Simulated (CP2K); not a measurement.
**MNDO run of CH6Al2Si (SMILES [AlH2][CH]1[AlH][SiH2]1)**

Aim: the vertical electron affinity of CH6Al2Si at MNDO, from 2 runs. 

The calculation is run with CP2K 2026.2.

5 further runs of the same task are left out: 3 that didn't finish, 2 set aside as unsound or not needed.

## 1. The molecule

CH6Al2Si has 10 atoms, charge 0, and is taken as a singlet. As SMILES, `[AlH2][CH]1[AlH][SiH2]1`. The shape comes from GFN2-xTB, which is rough for such elements, and wasn't checked as a minimum.

Bond lengths: Al1–C2 1.966 Å, C2–Al3 1.976 Å, Al3–Si4 2.384 Å, Al1–H5 1.559 Å, Al1–H6 1.562 Å, C2–H7 1.118 Å, Al3–H8 1.594 Å, Si4–H9 1.480 Å, Si4–H10 1.485 Å. Some angles: Al1–C2–Al3 144.3°, C2–Al3–Si4 58.0°, Al1–C2–H7 100.6°, Al3–C2–H7 103.7°, C2–Al1–H5 125.3°, C2–Al1–H6 123.2°, C2–Al3–H8 152.2°, Si4–Al3–H8 149.8°, Al3–Si4–H9 125.2°, Al3–Si4–H10 132.8°. A long bond or contact: C2–Si4 2.143 Å.

## 2. A single-point energy at MNDO

Contents of molecule.xyz:

```xyz
10

Al    -0.083900     2.012020     0.337040
C      0.067100     0.055040     0.447610
Al    -0.920210    -1.610750     0.842030
Si     0.371210    -1.346440    -1.144800
H     -0.737770     2.799410    -0.839300
H      0.494880     2.978050     1.419700
H      1.003810    -0.044410     1.049220
H     -1.872590    -2.502850     1.757840
H     -0.139180    -0.822520    -2.431150
H      1.816650    -1.517570    -1.438200
```

Contents of mol.inp:

```
&GLOBAL
    PROJECT_NAME mol
    RUN_TYPE ENERGY
    PRINT_LEVEL MEDIUM
&END GLOBAL
&FORCE_EVAL
    METHOD QS
    &DFT
        &QS
            METHOD MNDO
            EPS_DEFAULT 1.0E-10
            &SE
                &COULOMB
                    CUTOFF [angstrom] 50
                    RC_RANGE [angstrom] 0
                &END COULOMB
                &EXCHANGE
                    CUTOFF [angstrom] 50
                    RC_RANGE [angstrom] 0
                &END EXCHANGE
            &END SE
        &END QS
        &POISSON
            PERIODIC NONE
            POISSON_SOLVER ANALYTIC
        &END POISSON
        &SCF
            SCF_GUESS ATOMIC
            EPS_SCF 1.0E-07
            MAX_SCF 150
            ADDED_MOS 8
            &DIAGONALIZATION
                ALGORITHM STANDARD
            &END DIAGONALIZATION
            &MIXING
                METHOD DIRECT_P_MIXING
                ALPHA 0.4
            &END MIXING
        &END SCF
        &PRINT
            &MOMENTS
                PERIODIC F
                REFERENCE COM
                MAX_MOMENT 1
            &END MOMENTS
            &MO ON
                ENERGIES T
                OCCUPATION_NUMBERS T
                NDIGITS 6
                &EACH
                    QS_SCF 0
                &END EACH
                ADD_LAST NUMERIC
            &END MO
            &HIRSHFELD OFF
            &END HIRSHFELD
        &END PRINT
    &END DFT
    &SUBSYS
        &CELL
            ABC 15.7 17.5 16.2
            PERIODIC NONE
        &END CELL
        &TOPOLOGY
            COORD_FILE_NAME molecule.xyz
            COORD_FILE_FORMAT XYZ
            &CENTER_COORDINATES
            &END CENTER_COORDINATES
        &END TOPOLOGY
    &END SUBSYS
&END FORCE_EVAL
```

On the command line:

```sh
OMP_NUM_THREADS=1 cp2k.psmp -i mol.inp -o mol.out
```

The log of the run:

```text
CP2K| version string:                                       CP2K version 2026.2
 CP2K| Input file name                                                   mol.inp

 GLOBAL| Basis set file name                                           BASIS_SET
 GLOBAL| Potential file name                                           POTENTIAL
 GLOBAL| Coordinate file name                                       molecule.xyz
 GLOBAL| Method name                                                        CP2K
 GLOBAL| Project name                                                        mol
 GLOBAL| Run type                                                         ENERGY
 GLOBAL| FFT library                                                       FFTW3
 GLOBAL| Diagonalization library                                       ScaLAPACK
 GLOBAL| Global print level                                               MEDIUM
 GLOBAL| Total number of message passing processes                             1
 GLOBAL| Number of threads for this process                                    1
 GLOBAL| CPU model name                                 Intel(R) Xeon(R) 6975P-C

 CELL| Volume [angstrom^3]:                                          4450.950000
 CELL| Vector a [angstrom]:      15.700     0.000     0.000   |a| =    15.700000
 CELL| Vector b [angstrom]:       0.000    17.500     0.000   |b| =    17.500000
 CELL| Vector c [angstrom]:       0.000     0.000    16.200   |c| =    16.200000
 CELL| Angle (b,c), alpha [degree]:                                    90.000000
 CELL| Angle (a,c), beta  [degree]:                                    90.000000
 CELL| Angle (a,b), gamma [degree]:                                    90.000000
 CELL| Numerically orthorhombic:                                             YES
 CELL| Periodicity                                                          NONE

 GENERATE|  Preliminary Number of Bonds generated:                             0
 GENERATE|  Achieved consistency in connectivity generation.

                                   2008 - 2015

 SEMIEMPIRICAL|                             Coulomb Integral cutoff/taper values
 SEMIEMPIRICAL| Cutoff [a.u.]                                             94.486
 SEMIEMPIRICAL| Taper  [a.u.]                                             94.486
 SEMIEMPIRICAL| Range  [a.u.]                                              0.000

 SEMIEMPIRICAL|                            Exchange Integral cutoff/taper values
 SEMIEMPIRICAL| Cutoff [a.u.]                                             94.486
 SEMIEMPIRICAL| Taper  [a.u.]                                             94.486
 SEMIEMPIRICAL| Range  [a.u.]                                              0.000

 ATOMIC KIND INFORMATION

  1. Atomic kind: Al                                    Number of atoms:       2

     Orbital Basis Set                                          Aluminium_STO-6G

       Number of orbital shell sets:                                           2
       Number of orbital shells:                                               2
       Number of primitive Cartesian functions:                               12
       Number of Cartesian basis functions:                                    4
       Number of spherical basis functions:                                    4
       Norm type:                                                              2

     AE Potential information for                                      Aluminium
       Gaussian exponent of the core charge distribution:               1.436369
       Electronic configuration (s p d ...):                       2   1   0   0

  2. Atomic kind: C                                     Number of atoms:       1

     Orbital Basis Set                                             Carbon_STO-6G

       Number of orbital shell sets:                                           2
       Number of orbital shells:                                               2
       Number of primitive Cartesian functions:                               12
       Number of Cartesian basis functions:                                    4
       Number of spherical basis functions:                                    4
       Norm type:                                                              2

     AE Potential information for                                         Carbon
       Gaussian exponent of the core charge distribution:               3.373250
       Electronic configuration (s p d ...):                       2   2   0   0

  3. Atomic kind: Si                                    Number of atoms:       1

     Orbital Basis Set                                            Silicon_STO-6G

       Number of orbital shell sets:                                           2
       Number of orbital shells:                                               2
       Number of primitive Cartesian functions:                               12
       Number of Cartesian basis functions:                                    4
       Number of spherical basis functions:                                    4
       Norm type:                                                              2

     AE Potential information for                                        Silicon
       Gaussian exponent of the core charge distribution:               1.623245
       Electronic configuration (s p d ...):                       2   2   0   0

  4. Atomic kind: H                                     Number of atoms:       6

     Orbital Basis Set                                           Hydrogen_STO-6G

       Number of orbital shell sets:                                           1
       Number of orbital shells:                                               1
       Number of primitive Cartesian functions:                                6
       Number of Cartesian basis functions:                                    1
       Number of spherical basis functions:                                    1
       Norm type:                                                              2

     AE Potential information for                                       Hydrogen
       Gaussian exponent of the core charge distribution:              12.500000
       Electronic configuration (s p d ...):                       1   0   0   0

 MOLECULE KIND INFORMATION

 All atoms are their own molecule, skipping detailed information

 TOTAL NUMBERS AND MAXIMUM NUMBERS

  Total number of            - Atomic kinds:                                   4
                             - Atoms:                                         10
                             - Shell sets:                                    14
                             - Shells:                                        14
                             - Primitive Cartesian functions:                 84
                             - Cartesian basis functions:                     22
                             - Spherical basis functions:                     22

  Maximum angular momentum of the orbital basis functions:                     1

 MODULE QUICKSTEP: ATOMIC COORDINATES IN ANGSTROM

   Atom Kind Element         X             Y             Z       Z(eff)     Mass
      1    1 Al   13      7.794070     10.524420      8.773695   3.0000  26.9815
      2    2 C     6      7.945070      8.567440      8.884265   4.0000  12.0107
      3    1 Al   13      6.957760      6.901650      9.278685   3.0000  26.9815
      4    3 Si   14      8.249180      7.165960      7.291855   4.0000  28.0855
      5    4 H     1      7.140200     11.311810      7.597355   1.0000   1.0079
      6    4 H     1      8.372850     11.490450      9.856355   1.0000   1.0079
      7    4 H     1      8.881780      8.467990      9.485875   1.0000   1.0079
      8    4 H     1      6.005380      6.009550     10.194495   1.0000   1.0079
      9    4 H     1      7.738790      7.689880      6.005505   1.0000   1.0079
     10    4 H     1      9.694620      6.994830      6.998455   1.0000   1.0079

 SCF PARAMETERS         Density guess:                                    ATOMIC
                        --------------------------------------------------------
                        max_scf:                                             150
                        max_scf_history:                                       0
                        max_diis:                                              4
                        --------------------------------------------------------
                        eps_scf:                                        1.00E-07
                        eps_scf_history:                                0.00E+00
                        eps_diis:                                       1.00E-01
                        eps_eigval:                                     1.00E-05
                        --------------------------------------------------------
                        level_shift [a.u.]:                             0.000000
                        added MOs                                         8    0
                        --------------------------------------------------------
                        Mixing method:                           DIRECT_P_MIXING
                        --------------------------------------------------------
                        No outer SCF

 PW_GRID| Information for grid number                                          1
 PW_GRID| Cutoff [a.u.]                                                      1.0
 PW_GRID| spherical cutoff:                                                   NO
 PW_GRID|   Bounds   1             -7       7                Points:          15
 PW_GRID|   Bounds   2             -7       7                Points:          15
 PW_GRID|   Bounds   3             -7       7                Points:          15
 PW_GRID| Volume element (a.u.^3)   8.900         Volume (a.u.^3)     30036.4998
 PW_GRID| Grid span                                                    FULLSPACE

 POISSON| Solver                                                        ANALYTIC
 POISSON| Periodicity                                                       NONE

 Extrapolation method: initial_guess

 Number of electrons:                                                         20
 Number of occupied orbitals:                                                 10
 Number of molecular orbitals:                                                18

 Number of orbital functions:                                                 22
 Number of independent orbital functions:                                     22

 SCF WAVEFUNCTION OPTIMIZATION

  Step     Update method      Time    Convergence         Total energy    Change
  ------------------------------------------------------------------------------
     1 P_Mix/Diag. 0.40E+00    0.0     0.77724013        -9.9674266459 -9.97E+00
     2 P_Mix/Diag. 0.40E+00    0.0     0.46508417       -11.3481146698 -1.38E+00
     3 P_Mix/Diag. 0.40E+00    0.0     0.27759095       -12.4182023882 -1.07E+00
     4 P_Mix/Diag. 0.40E+00    0.0     0.16532183       -13.1486055402 -7.30E-01
     5 P_Mix/Diag. 0.40E+00    0.0     0.09813999       -13.6192664956 -4.71E-01
     6 DIIS/Diag.  0.32E-02    0.0     0.08131769       -13.9136734380 -2.94E-01
     7 DIIS/Diag.  0.12E-02    0.0     0.00393741       -14.3746642168 -4.61E-01
     8 DIIS/Diag.  0.19E-02    0.0     0.02214878       -14.3746363553  2.79E-05
     9 DIIS/Diag.  0.33E-02    0.0     0.03570317       -14.3745045548  1.32E-04
    10 DIIS/Diag.  0.14E-02    0.0     0.01256602       -14.3746457305 -1.41E-04
    11 DIIS/Diag.  0.37E-03    0.0     0.00106829       -14.3747155241 -6.98E-05
    12 DIIS/Diag.  0.24E-03    0.0     0.00191713       -14.3747166772 -1.15E-06
    13 DIIS/Diag.  0.38E-04    0.0     0.00044860       -14.3747175400 -8.63E-07
    14 DIIS/Diag.  0.70E-05    0.0     0.00005651       -14.3747175812 -4.13E-08
    15 DIIS/Diag.  0.33E-05    0.0     0.00001772       -14.3747175835 -2.29E-09
    16 DIIS/Diag.  0.15E-05    0.0     0.00001075       -14.3747175839 -4.02E-10
    17 DIIS/Diag.  0.28E-06    0.0     0.00000265       -14.3747175840 -9.18E-11
    18 DIIS/Diag.  0.15E-06    0.0     0.00000048       -14.3747175840 -4.08E-12
    19 DIIS/Diag.  0.96E-07    0.0     0.00000025       -14.3747175840 -4.09E-13
    20 DIIS/Diag.  0.94E-07    0.0     0.00000085       -14.3747175840 -8.17E-14
    21 DIIS/Diag.  0.76E-07    0.0     0.00000043       -14.3747175840 -3.02E-13
    22 DIIS/Diag.  0.74E-07    0.0     0.00000010       -14.3747175840  2.49E-14
    23 DIIS/Diag.  0.63E-07    0.0     0.00000008       -14.3747175840 -4.97E-14

  *** SCF run converged in    23 steps ***

  Core-core repulsion energy [eV]:                            834.49737253279727
  Core Hamiltonian energy [eV]:                              -548.90739076749162
  Two-electron integral energy [eV]:                        -1353.49187954714557
  Electronic energy [eV]:                                   -1225.65333054106441

  Total energy [eV]:                                         -391.15595800826708

  Atomic reference energy [eV]:                               396.30671709864896
  Heat of formation [kcal/mol]:                               118.77933578520420

 MO| EIGENVALUES AND OCCUPATION NUMBERS
 MO|
 MO|  Index      Eigenvalue [a.u.]        Eigenvalue [eV]             Occupation
 MO|      1              -1.030879             -28.051638               2.000000
 MO|      2              -0.639673             -17.406387               2.000000
 MO|      3              -0.487932             -13.277317               2.000000
 MO|      4              -0.473007             -12.871169               2.000000
 MO|      5              -0.444780             -12.103075               2.000000
 MO|      6              -0.410239             -11.163171               2.000000
 MO|      7              -0.393067             -10.695894               2.000000
 MO|      8              -0.382817             -10.416979               2.000000
 MO|      9              -0.327244              -8.904773               2.000000
 MO|     10              -0.281765              -7.667224               2.000000
 MO|     11              -0.023443              -0.637906               0.000000
 MO|     12              -0.012275              -0.334019               0.000000
 MO|     13               0.007854               0.213706               0.000000
 MO|     14               0.050442               1.372606               0.000000
 MO|     15               0.052554               1.430073               0.000000
 MO|     16               0.065393               1.779440               0.000000
 MO|     17               0.073760               2.007101               0.000000
 MO|     18               0.113157               3.079151               0.000000
 MO| Sum:                                                              20.000000
 MO| E(Fermi):           -0.281765 a.u.         -7.667224 eV
 MO| Band gap:            0.258323 a.u.          7.029317 eV

 POPULATION ANALYSIS

  # Atom   Element   Kind        Atomic population                    Net charge
       1      Al        1                 2.308394                      0.691606
       3      Al        1                 2.631222                      0.368778
       2      C         2                 4.597582                     -0.597582
       4      Si        3                 3.180430                      0.819570
       5      H         4                 1.257476                     -0.257476
       6      H         4                 1.256868                     -0.256868
       7      H         4                 1.008675                     -0.008675
       8      H         4                 1.169725                     -0.169725
       9      H         4                 1.294689                     -0.294689
      10      H         4                 1.294938                     -0.294938
 # Total charge                          20.000000                      0.000000

 SE_DIPOLE| Dipole type                                             non-periodic
 SE_DIPOLE| Moment [a.u.]           0.18956950       0.89378998      -0.25263381
 SE_DIPOLE| Moment [Debye]          0.48183755       2.27178731      -0.64213104
 SE_DIPOLE| Derivative [a.u.]       0.00000000       0.00000000       0.00000000

 ENERGY| Total FORCE_EVAL ( QS ) energy [hartree]            -14.374717584016668

 MEMORY| Estimated peak process memory [MiB]                                 187

 -------------------------------------------------------------------------------
 ----                             MULTIGRID INFO                            ----
 -------------------------------------------------------------------------------
 total grid count     :          1806              cutoff [a.u.]            1.00

 -------------------------------------------------------------------------------
 -                                                                             -
 -                                T I M I N G                                  -
 -                                                                             -
 -------------------------------------------------------------------------------
 SUBROUTINE                       CALLS  ASD         SELF TIME        TOTAL TIME
                                MAXIMUM       AVERAGE  MAXIMUM  AVERAGE  MAXIMUM
 CP2K                                 1  1.0    0.004    0.004    0.056    0.056
 qs_energies                          1  2.0    0.000    0.000    0.044    0.044
 scf_env_do_scf                       1  3.0    0.000    0.000    0.042    0.042
 scf_env_do_scf_inner_loop           23  4.0    0.001    0.001    0.042    0.042
 qs_scf_new_mos                      23  5.0    0.000    0.000    0.031    0.031
 calculate_dm_sparse                 23  6.0    0.000    0.000    0.017    0.017
 cp_dbcsr_plus_fm_fm_t               23  7.0    0.000    0.000    0.017    0.017
 dbcsr_multiply_generic              23  8.0    0.001    0.001    0.012    0.012
 qs_ks_update_qs_env                 23  5.0    0.000    0.000    0.008    0.008
 rebuild_ks_matrix                   23  6.0    0.000    0.000    0.007    0.007
 build_se_fock_matrix                23  7.0    0.000    0.000    0.007    0.007
 make_m2s                            46  9.0    0.000    0.000    0.006    0.006
 dbcsr_complete_redistribute         69  8.3    0.002    0.002    0.006    0.006
 build_fock_matrix_coulomb           23  8.0    0.001    0.001    0.005    0.005
 eigensolver_simple                  23  6.0    0.001    0.001    0.005    0.005
 -------------------------------------------------------------------------------

 -------------------------------------------------------------------------------
```

It took 1.1 s on 1 thread of Intel Xeon 6975P-C (Granite Rapids), shared host; peak memory 0.18 GiB.

(Part 1 of 2 ends here.)
